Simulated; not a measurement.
# Cu2Se: the cost of one run

Method: DFT PBEsol, scalar-relativistic, plane waves, PAW.

The COD entry's cell or inner coordinates are ideal or old and differ from later refinements, so a difference from it is no clean test against experiment.

2 further runs of the same task are left out: 2 set aside as unsound or not needed.

### 1 Starting point

Symmetry: Pn-3m, No. 224, cubic system. Conventional cell: a = 4.222 Å, b = 4.222 Å, c = 4.222 Å, α = 90.00°, β = 90.00°, γ = 90.00°. Cu (site symmetry -3m) has 2 O at 1.83 Å as nearest neighbours. O (site symmetry -43m) is surrounded by 4 Cu at 1.83 Å.

Structure file:

```cif
data_structure
_symmetry_space_group_name_H-M 'Pn-3m:1'
_symmetry_Int_Tables_number 224
_cell_length_a 4.2224
_cell_length_b 4.2224
_cell_length_c 4.2224
_cell_angle_alpha 90.000
_cell_angle_beta 90.000
_cell_angle_gamma 90.000
_cell_volume 75.28
loop_
_atom_site_label
_atom_site_type_symbol
_atom_site_symmetry_multiplicity
_atom_site_Wyckoff_symbol
_atom_site_fract_x
_atom_site_fract_y
_atom_site_fract_z
_atom_site_occupancy
Cu1 Cu 4 b 0.25000 0.25000 0.25000 1
O1 O 2 a 0.00000 0.00000 0.00000 1
```

It is the result of an earlier relaxation at this level (volume 12.55 Å³/atom; gap on the mesh: 0.56 eV).

### 2 O → Se: the starting cell

Cu2Se starts from the relaxed positions of Cu2O, with all lengths scaled by 1.105, a guess from tabulated radii. Atoms that may carry a moment start with parallel spins.

### 3 Probe: one point at the start (Cu2Se)

input.yaml reads:

```yaml
crystal:
  lattice:
    - [4.6670305984, 0.0, 0.0]
    - [0.0, 4.6670305984, 0.0]
    - [0.0, 0.0, 4.6670305984]
  atoms:
    - { symbol: Cu, position: [0.25, 0.25, 0.25], spin: 1.0 }
    - { symbol: Cu, position: [0.25, 0.75, 0.75], spin: 1.0 }
    - { symbol: Cu, position: [0.75, 0.75, 0.25], spin: 1.0 }
    - { symbol: Cu, position: [0.75, 0.25, 0.75], spin: 1.0 }
    - { symbol: Se, position: [0.0, 0.0, 0.0] }
    - { symbol: Se, position: [0.5, 0.5, 0.5] }
basis:
  ecutwfc: 420
kpoints:
  mp_grid: { grid: [4, 4, 4] }
hamiltonian:
  xc: pbesol
scf:
  occupations: { method: gaussian, width: 0.1 }
  lower_state_search: "off"
output:
  forces: true
  stress: true
  eigenvalues: true
  populations: true
magnetization:
  spin_polarized: true
```

Command:

```bash
dft run input.yaml --threads 1 --pin off --max-ram 2560MiB --backend cpu --events-out ev --progress --plain --runs-dir out
```

What time and memory should one allow on 1 thread of Arm Neoverse V1, shared host?

About 18 s, with a peak of 0.43 GiB.
